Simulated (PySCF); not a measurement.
**InF (SMILES [F][In]): CCSD(T)/def2-TZVPP (core potential)**

What is the vertical singlet–triplet gap of InF at CCSD(T)/def2-TZVPP (core potential)? 

Program for the calculation: PySCF 2.14.0.

4 further runs of the same task are left out: 4 set aside as unsound or not needed. Runs told in other sessions of the task aren't counted.

## (1) The structure to begin with

InF: 2 atoms, total charge 0, spin state singlet. As SMILES, `[F][In]`. The shape comes from GFN2-xTB, which is rough for such elements, and wasn't checked as a minimum.

Bond lengths: F1–In2 2.025 Å.

## (2) A single-point energy at CCSD(T)/def2-TZVPP (core potential)

geometry.xyz

```xyz
2

F      0.000000     0.000000     0.000000
In     0.000000     0.000000     2.025490
```

input.py

```python
from pyscf import gto, scf, cc

molecule = gto.M(
    atom='geometry.xyz',
    verbose=3,
    basis='def2-tzvpp',
    spin=0,
    max_memory=1860,
    ecp={'In': 'def2-svp'},
)

mf = scf.RHF(molecule)
mf.conv_tol = 1e-10
mf.kernel()
if not mf.converged:
    mf = mf.newton().run(mf.mo_coeff, mf.mo_occ)

mycc = cc.CCSD(mf, frozen=5)
mycc.kernel()
e_t = mycc.ccsd_t()
energy = mycc.e_tot + e_t
print('Final energy', energy)
```

Launch:

```sh
OMP_NUM_THREADS=1 python input.py
```

The log of the run:

```text
converged SCF energy = -288.755286984702
E(CCSD) = -289.2703770546848  E_corr = -0.5150900699831253
CCSD(T) correction = -0.0152853687378168
Final energy -289.2856624234226
```

Wall time 17 s (1 thread of Arm Neoverse V2, shared host); peak memory 0.35 GiB.

## (3) The triplet at the same level

input.py

```python
from pyscf import gto, cc

mol = gto.Mole()
mol.atom = '''
F        0.000000       0.000000       0.000000
In       0.000000       0.000000       2.025490
'''
mol.basis = 'def2-tzvpp'
mol.spin = 2
mol.verbose = 3
mol.max_memory = 1860
mol.ecp = {'In': 'def2-svp'}
mol.build()

myscf = mol.UHF()
myscf.conv_tol = 1e-10
myscf.kernel()
if not myscf.converged:
    myscf = myscf.newton().run(myscf.mo_coeff, myscf.mo_occ)

mycc = cc.CCSD(myscf, frozen=5)
mycc.kernel()
e_t = mycc.ccsd_t()
e_final = mycc.e_tot + e_t
print('Final energy', e_final)
```

Launch:

```sh
OMP_NUM_THREADS=1 python input.py
```

The log of the run:

```text
WARN: HOMO -0.352850022794439 >= LUMO -0.772184473111906

converged SCF energy = -288.651818640665  <S^2> = 2.0068738  2S+1 = 3.004579
E(UCCSD) = -289.131446526316  E_corr = -0.4796278856509719
UCCSD(T) correction = -0.0139865986603792
Final energy -289.1454331249764
```

It took 1.7 min on 1 thread of Arm Neoverse V2, shared host; peak memory 1.5 GiB.

## (4) What came out

At CCSD(T)/def2-TZVPP (core potential), 5 core orbitals frozen:

```
                                                           quantity          value
                                              singlet: total energy  -289.28566 Eh
                      singlet: dipole moment (Hartree–Fock density)         3.52 D
                       singlet: HOMO energy (Hartree–Fock orbitals)       -9.63 eV
                       singlet: LUMO energy (Hartree–Fock orbitals)        0.51 eV
                     singlet: HOMO–LUMO gap (Hartree–Fock orbitals)       10.14 eV
               singlet: correlation energy (5 core orbitals frozen)     -530.4 mEh
                                            singlet: (T) correction     -15.29 mEh
                                             singlet: T1 diagnostic          0.018
                                              triplet: total energy  -289.14543 Eh
                      triplet: dipole moment (Hartree–Fock density)         3.82 D
triplet: HOMO energy (Hartree–Fock orbitals) (highest over α and β)       -6.59 eV
 triplet: LUMO energy (Hartree–Fock orbitals) (lowest over α and β)       -1.62 eV
               triplet: correlation energy (5 core orbitals frozen)     -493.6 mEh
                                            triplet: (T) correction     -13.99 mEh
                         triplet: ⟨S²⟩ of the reference determinant          2.007
                                             triplet: T1 diagnostic          0.023
                   vertical energy of the triplet above the singlet       3.816 eV
```

**Reading.** At this shape the triplet lies 3.82 eV (88 kcal/mol) above the singlet. The triples (singlet) make up 2.9 % of the correlation energy. The triples (triplet) make up 2.8 % of the correlation energy.
